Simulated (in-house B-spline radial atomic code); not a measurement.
# No in a hard spherical wall

What does confinement do to No? The free system is solved first, then the same system inside hard walls. More than one configuration is followed.

Method: scalar-relativistic (spin-free one-electron X2C) Hartree-Fock, spin-polarised, average of configuration, Fermi nucleus, basis-set limit. Code: in-house B-spline radial atomic code version 1.

### 1 What is computed

| Quantity | Value |
| --- | --- |
| element | nobelium (Z = 102) |
| charge | 0 |
| electrons | 102 |
| configuration | [Rn] 5f14 7s2 |
| Hamiltonian | scalar-relativistic (X2C) |
| nucleus | Fermi, rms radius 5.899 fm |

The outer shells:

[Rn] 5f14 7s2
```
[Rn] core
5f [↑↓][↑↓][↑↓][↑↓][↑↓][↑↓][↑↓]
7s [↑↓]
```

Where spins are not typed, each open shell is filled with up spins first.

Settings of the run:

```ini
Z = 102
electrons = 102.0
configuration = [Rn] 5f14 7s2
hamiltonian = x2c
method = hf
spin_polarised = True
nucleus = fermi
rms_radius = 5.8989240695087215
mass_number = 259
atomic_mass = 259.100998364
speed_of_light = 137.035999084
```

From the earlier run of the reference: total energy -36589.051245 hartree. Levels, eight at most:

| orbital | occupation | energy (eV) | <r> (bohr) |
| --- | --- | --- | --- |
| 6s down | 1 | -75.861 | 1.230 |
| 6s up | 1 | -75.861 | 1.230 |
| 6p down | 3 | -33.184 | 1.557 |
| 6p up | 3 | -33.184 | 1.557 |
| 5f down | 7 | -14.046 | 1.036 |
| 5f up | 7 | -14.046 | 1.036 |
| 7s down | 1 | -5.629 | 4.062 |
| 7s up | 1 | -5.629 | 4.062 |

### 2 Wall at 5.46 bohr, configuration [Rn] 5f14 7s2

The settings differ from step 1 so:

```diff
@@ -11 +11,2 @@
 speed_of_light = 137.035999084
+wall_radius = 5.46
```

The program writes no log. Results of the run, from its result record (rounded, main fields):

```text
{
  "status": "converged",
  "iterations": 10,
  "energy [hartree]": {"total": -36588.8796478, "kinetic": 47843.9602737, "nuclear": -97387.3313292, "coulomb": 13537.453117, "exact_exchange": -582.961709272},
  "orbitals [hartree, bohr; up spins, the down spins are equal]": [
    ["name", "occ", "eps", "<r>"],
    ["1s up", 1.0, -5519.8939, 0.010603],
    ["2s up", 1.0, -1081.9477, 0.047514],
    ["2p up", 3.0, -871.78558, 0.045882],
    ["3s up", 1.0, -285.24222, 0.12514],
    ["3p up", 3.0, -227.47747, 0.13122],
    ["3d up", 5.0, -180.64782, 0.12158],
    ["4s up", 1.0, -78.522097, 0.2699],
    ["4p up", 3.0, -59.41345, 0.29312],
    ["4d up", 5.0, -41.481298, 0.30475],
    ["5s up", 1.0, -18.697964, 0.55056],
    ["5p up", 3.0, -12.446408, 0.6211],
    ["4f up", 7.0, -24.185726, 0.29408],
    ["5d up", 5.0, -6.1295452, 0.72163],
    ["6s up", 1.0, -2.6786824, 1.2288],
    ["6p up", 3.0, -1.1112175, 1.5677],
    ["5f up", 7.0, -0.40347978, 1.038],
    ["7s up", 1.0, -0.091386867, 3.0937]
  ],
  "sum_r [bohr^k]": {"-1": 1019.548, "1": 56.73475, "2": 72.14063},
  "energy_minus_base [hartree]": 0.171597294
}
```

It took 0.55 s on 1 thread, shared host.

energy_minus_base is the energy less that of the reference run.

### 3 Wall at 2.42 bohr, configuration [Rn] 5f14 7s2

The settings differ from step 2 so:

```diff
@@ -11,2 +11,2 @@
 speed_of_light = 137.035999084
-wall_radius = 5.46
+wall_radius = 2.42
```

Main fields:

```text
{
  "status": "converged",
  "iterations": 10,
  "energy [hartree]": {"total": -36579.9306525, "kinetic": 47884.9725364, "nuclear": -97550.5947662, "coulomb": 13670.9816258, "exact_exchange": -585.290048551},
  "orbitals [hartree, bohr; up spins, the down spins are equal]": [
    ["name", "occ", "eps", "<r>"],
    ["1s up", 1.0, -5518.3683, 0.010603],
    ["2s up", 1.0, -1080.4834, 0.047514],
    ["2p up", 3.0, -870.31488, 0.045883],
    ["3s up", 1.0, -283.81532, 0.12514],
    ["3p up", 3.0, -226.04536, 0.13122],
    ["3d up", 5.0, -179.21074, 0.12158],
    ["4s up", 1.0, -77.129183, 0.2699],
    ["4p up", 3.0, -58.016289, 0.29319],
    ["4d up", 5.0, -40.08156, 0.30488],
    ["5s up", 1.0, -17.383998, 0.55084],
    ["5p up", 3.0, -11.13893, 0.62335],
    ["4f up", 7.0, -22.783473, 0.29428],
    ["5d up", 5.0, -4.8596789, 0.72947],
    ["6s up", 1.0, -1.6967242, 1.1952],
    ["6p up", 3.0, -0.0063345294, 1.3635],
    ["5f up", 7.0, 0.77931552, 0.99207],
    ["7s up", 1.0, 3.1116949, 1.5256]
  ],
  "sum_r [bohr^k]": {"-1": 1021.174, "1": 51.76086, "2": 49.38803},
  "energy_minus_base [hartree]": 9.12059252
}
```

Run time: 0.43 s. Hardware: 1 thread, shared host.

### 4 Wall at 5.46 bohr, configuration [Rn] 5f14 7s1 7f1

Settings of the run:

```ini
Z = 102
electrons = 102.0
configuration = [Rn] 5f14 7s1 7f1
hamiltonian = x2c
method = hf
spin_polarised = True
nucleus = fermi
rms_radius = 5.8989240695087215
mass_number = 259
atomic_mass = 259.100998364
speed_of_light = 137.035999084
wall_radius = 5.46
```

Main fields:

```text
{
  "status": "converged",
  "iterations": 11,
  "energy [hartree]": {"total": -36587.3836149, "kinetic": 47844.7075486, "nuclear": -97388.168303, "coulomb": 13538.9098412, "exact_exchange": -582.832701764},
  "orbitals [hartree, bohr; first row names the columns]": [
    ["name", "occ", "eps", "<r>"],
    ["1s up", 1.0, -5519.8812, 0.010603],
    ["1s down", 1.0, -5519.8796, 0.010603],
    ["2s up", 1.0, -1081.931, 0.047514],
    ["2s down", 1.0, -1081.9296, 0.047514],
    ["2p up", 3.0, -871.76868, 0.045882],
    ["2p down", 3.0, -871.76851, 0.045882],
    ["3s up", 1.0, -285.22355, 0.12514],
    ["3s down", 1.0, -285.22087, 0.12514],
    ["3p up", 3.0, -227.45894, 0.13122],
    ["3p down", 3.0, -227.45713, 0.13122],
    ["3d up", 5.0, -180.62962, 0.12158],
    ["3d down", 5.0, -180.62762, 0.12158],
    ["4s up", 1.0, -78.503927, 0.2699],
    ["4s down", 1.0, -78.501354, 0.26991],
    ["4p up", 3.0, -59.395441, 0.29312],
    ["4p down", 3.0, -59.394372, 0.29312],
    ["4d up", 5.0, -41.463646, 0.30475],
    ["4d down", 5.0, -41.462393, 0.30475],
    ["5s up", 1.0, -18.683787, 0.55062],
    ["5s down", 1.0, -18.676297, 0.55066],
    ["5p up", 3.0, -12.433987, 0.62118],
    ["5p down", 3.0, -12.427784, 0.62109],
    ["4f up", 7.0, -24.168737, 0.29408],
    ["4f down", 7.0, -24.166422, 0.29408],
    ["5d up", 5.0, -6.1195018, 0.72163],
    ["5d down", 5.0, -6.1120661, 0.7218],
    ["6s up", 1.0, -2.6676973, 1.231],
    ["6s down", 1.0, -2.6580563, 1.2325],
    ["6p up", 3.0, -1.108486, 1.5779],
    ["6p down", 3.0, -1.0951028, 1.5527],
    ["5f up", 7.0, -0.3964896, 1.0417],
    ["5f down", 7.0, -0.38934799, 1.0385],
    ["7s up", 1.0, -0.1082777, 3.0862],
    ["7f up", 1.0, 1.4051419, 3.1678]
  ],
  "sum_r [bohr^k]": {"-1": 1019.554, "1": 56.82458, "2": 73.38525},
  "energy_minus_base [hartree]": 1.66763012
}
```

It took 0.59 s on 1 thread, shared host.

### 5 Wall at 2.42 bohr, configuration [Rn] 5f14 7s1 7f1

The settings differ from step 4 so:

```diff
@@ -11,2 +11,2 @@
 speed_of_light = 137.035999084
-wall_radius = 5.46
+wall_radius = 2.42
```

Main fields:

```text
{
  "status": "converged",
  "iterations": 10,
  "energy [hartree]": {"total": -36573.6785578, "kinetic": 47884.9313135, "nuclear": -97550.6112993, "coulomb": 13676.8878484, "exact_exchange": -584.886420436},
  "orbitals [hartree, bohr; first row names the columns]": [
    ["name", "occ", "eps", "<r>"],
    ["1s up", 1.0, -5518.3329, 0.010603],
    ["1s down", 1.0, -5518.3164, 0.010603],
    ["2s up", 1.0, -1080.4134, 0.047514],
    ["2s down", 1.0, -1080.4006, 0.047514],
    ["2p up", 3.0, -870.24473, 0.045883],
    ["2p down", 3.0, -870.24021, 0.045883],
    ["3s up", 1.0, -283.73241, 0.12514],
    ["3s down", 1.0, -283.70777, 0.12514],
    ["3p up", 3.0, -225.96436, 0.13122],
    ["3p down", 3.0, -225.94598, 0.13122],
    ["3d up", 5.0, -179.13103, 0.12159],
    ["3d down", 5.0, -179.1131, 0.12158],
    ["4s up", 1.0, -77.056333, 0.26992],
    ["4s down", 1.0, -77.031298, 0.26997],
    ["4p up", 3.0, -57.945965, 0.29323],
    ["4p down", 3.0, -57.932165, 0.2932],
    ["4d up", 5.0, -40.013246, 0.30495],
    ["4d down", 5.0, -40.00058, 0.30491],
    ["5s up", 1.0, -17.345711, 0.55102],
    ["5s down", 1.0, -17.288575, 0.55169],
    ["5p up", 3.0, -11.105748, 0.62356],
    ["5p down", 3.0, -11.067324, 0.62346],
    ["4f up", 7.0, -22.718357, 0.29433],
    ["4f down", 7.0, -22.699706, 0.29436],
    ["5d up", 5.0, -4.8316956, 0.72992],
    ["5d down", 5.0, -4.797159, 0.73021],
    ["6s up", 1.0, -1.6881169, 1.1969],
    ["6s down", 1.0, -1.6076794, 1.2075],
    ["6p up", 3.0, -0.0047606842, 1.3646],
    ["6p down", 3.0, 0.044300969, 1.3613],
    ["5f up", 7.0, 0.79650568, 0.99445],
    ["5f down", 7.0, 0.82665167, 0.99536],
    ["7s up", 1.0, 3.1123663, 1.5267],
    ["7f up", 1.0, 9.350984, 1.3872]
  ],
  "sum_r [bohr^k]": {"-1": 1021.158, "1": 51.68338, "2": 49.19652},
  "energy_minus_base [hartree]": 15.3726873
}
```

It took 0.46 s on 1 thread, shared host.

### 6 Wall at 5.46 bohr, configuration [Xe] 4f14 5d9 5f14 6s2 6p6 6f1 7s2

Settings of the run:

```ini
Z = 102
electrons = 102.0
configuration = [Xe] 4f14 5d9 5f14 6s2 6p6 6f1 7s2
hamiltonian = x2c
method = hf
spin_polarised = True
nucleus = fermi
rms_radius = 5.8989240695087215
mass_number = 259
atomic_mass = 259.100998364
speed_of_light = 137.035999084
wall_radius = 5.46
```

Main fields:

```text
{
  "status": "converged",
  "iterations": 11,
  "energy [hartree]": {"total": -36582.545728, "kinetic": 47839.096332, "nuclear": -97334.8636714, "coulomb": 13494.3182214, "exact_exchange": -581.096610042},
  "orbitals [hartree, bohr; first row names the columns]": [
    ["name", "occ", "eps", "<r>"],
    ["1s up", 1.0, -5520.4194, 0.010603],
    ["1s down", 1.0, -5520.4189, 0.010603],
    ["2s up", 1.0, -1082.4799, 0.047514],
    ["2s down", 1.0, -1082.4595, 0.047513],
    ["2p up", 3.0, -872.31858, 0.045882],
    ["2p down", 3.0, -872.29561, 0.045881],
    ["3s up", 1.0, -285.7302, 0.12514],
    ["3s down", 1.0, -285.71786, 0.12513],
    ["3p up", 3.0, -227.96559, 0.13121],
    ["3p down", 3.0, -227.95103, 0.13121],
    ["3d up", 5.0, -181.14338, 0.12157],
    ["3d down", 5.0, -181.11819, 0.12158],
    ["4s up", 1.0, -78.998606, 0.26987],
    ["4s down", 1.0, -78.970919, 0.2699],
    ["4p up", 3.0, -59.886915, 0.29308],
    ["4p down", 3.0, -59.861201, 0.29309],
    ["4d up", 5.0, -41.954655, 0.30471],
    ["4d down", 5.0, -41.916768, 0.30503],
    ["5s up", 1.0, -19.166609, 0.54995],
    ["5s down", 1.0, -19.033771, 0.54921],
    ["5p up", 3.0, -12.903203, 0.61968],
    ["5p down", 3.0, -12.724671, 0.61938],
    ["4f up", 7.0, -24.659749, 0.29398],
    ["4f down", 7.0, -24.635079, 0.2939],
    ["5d up", 5.0, -6.5652962, 0.71733],
    ["5d down", 4.0, -6.4680418, 0.71829],
    ["5f up", 7.0, -0.76520867, 0.98198],
    ["5f down", 7.0, -0.6707693, 1.0022],
    ["6s up", 1.0, -2.971601, 1.2074],
    ["6s down", 1.0, -2.9421332, 1.2127],
    ["6p up", 3.0, -1.3354282, 1.5145],
    ["6p down", 3.0, -1.3238493, 1.5182],
    ["6f up", 1.0, 0.47949704, 3.5289],
    ["7s up", 1.0, -0.16792765, 3.0038],
    ["7s down", 1.0, -0.1487653, 2.996]
  ],
  "sum_r [bohr^k]": {"-1": 1019.036, "1": 58.31908, "2": 80.2302},
  "energy_minus_base [hartree]": 6.50551705
}
```

Run time: 0.65 s. Hardware: 1 thread, shared host.

### 7 Wall at 2.42 bohr, configuration [Xe] 4f14 5d9 5f14 6s2 6p6 6f1 7s2

The settings differ from step 6 so:

```diff
@@ -11,2 +11,2 @@
 speed_of_light = 137.035999084
-wall_radius = 5.46
+wall_radius = 2.42
```

Main fields:

```text
{
  "status": "converged",
  "iterations": 10,
  "energy [hartree]": {"total": -36571.3869877, "kinetic": 47882.7730019, "nuclear": -97514.8544443, "coulomb": 13644.0048963, "exact_exchange": -583.310441624},
  "orbitals [hartree, bohr; first row names the columns]": [
    ["name", "occ", "eps", "<r>"],
    ["1s up", 1.0, -5518.7249, 0.010603],
    ["1s down", 1.0, -5518.7247, 0.010603],
    ["2s up", 1.0, -1080.8387, 0.047514],
    ["2s down", 1.0, -1080.8183, 0.047514],
    ["2p up", 3.0, -870.67133, 0.045883],
    ["2p down", 3.0, -870.64844, 0.045882],
    ["3s up", 1.0, -284.12581, 0.12514],
    ["3s down", 1.0, -284.10732, 0.12513],
    ["3p up", 3.0, -226.3571, 0.13122],
    ["3p down", 3.0, -226.33528, 0.13121],
    ["3d up", 5.0, -179.53082, 0.12158],
    ["3d down", 5.0, -179.49745, 0.12158],
    ["4s up", 1.0, -77.432499, 0.26988],
    ["4s down", 1.0, -77.401871, 0.26991],
    ["4p up", 3.0, -58.317916, 0.29317],
    ["4p down", 3.0, -58.289584, 0.29318],
    ["4d up", 5.0, -40.384879, 0.30487],
    ["4d down", 5.0, -40.343573, 0.30517],
    ["5s up", 1.0, -17.698048, 0.55041],
    ["5s down", 1.0, -17.54953, 0.54963],
    ["5p up", 3.0, -11.445644, 0.62194],
    ["5p down", 3.0, -11.249684, 0.62178],
    ["4f up", 7.0, -23.089903, 0.29421],
    ["4f down", 7.0, -23.056335, 0.29415],
    ["5d up", 5.0, -5.1462445, 0.72434],
    ["5d down", 4.0, -5.0309928, 0.7262],
    ["5f up", 7.0, 0.56369851, 0.97001],
    ["5f down", 7.0, 0.67322593, 0.98114],
    ["6s up", 1.0, -1.8346509, 1.1857],
    ["6s down", 1.0, -1.795133, 1.1872],
    ["6p up", 3.0, -0.11588534, 1.3555],
    ["6p down", 3.0, -0.079823701, 1.355],
    ["6f up", 1.0, 3.8352755, 1.4865],
    ["7s up", 1.0, 3.0079295, 1.5268],
    ["7s down", 1.0, 3.0519503, 1.5278]
  ],
  "sum_r [bohr^k]": {"-1": 1020.825, "1": 52.17373, "2": 50.50872},
  "energy_minus_base [hartree]": 17.6642573
}
```

Wall time 0.5 s (1 thread, shared host).

### 8 Results against the radius

| configuration | radius (bohr) | energy above the free system (eV) | highest level (eV) |
| --- | --- | --- | --- |
| [Rn] 5f14 7s2 | 5.46 | 4.669 | -2.487 (7s up) |
| [Rn] 5f14 7s2 | 2.42 | 248.18 | 84.674 (7s up) |
| [Rn] 5f14 7s1 7f1 | 5.46 | 45.379 | 38.236 (7f up) |
| [Rn] 5f14 7s1 7f1 | 2.42 | 418.31 | 254.45 (7f up) |
| [Xe] 4f14 5d9 5f14 6s2 6p6 6f1 7s2 | 5.46 | 177.02 | 13.048 (6f up) |
| [Xe] 4f14 5d9 5f14 6s2 6p6 6f1 7s2 | 2.42 | 480.67 | 104.36 (6f up) |

**Reading.** For [Rn] 5f14 7s2 the energy above the free reference is 4.669 eV at 5.46 bohr and 248.18 eV at 2.42 bohr. Its highest level passes zero between 5.46 and 2.42 bohr; in smaller spheres the level is positive, pushed up by confinement, and the wall keeps the electron in. Of [Rn] 5f14 7s2 and [Rn] 5f14 7s1 7f1, the first stays lower at every radius that both share. At 2.42 bohr the lowest of all 3 is [Rn] 5f14 7s2. A hard wall is a crude model of an atom's surroundings.
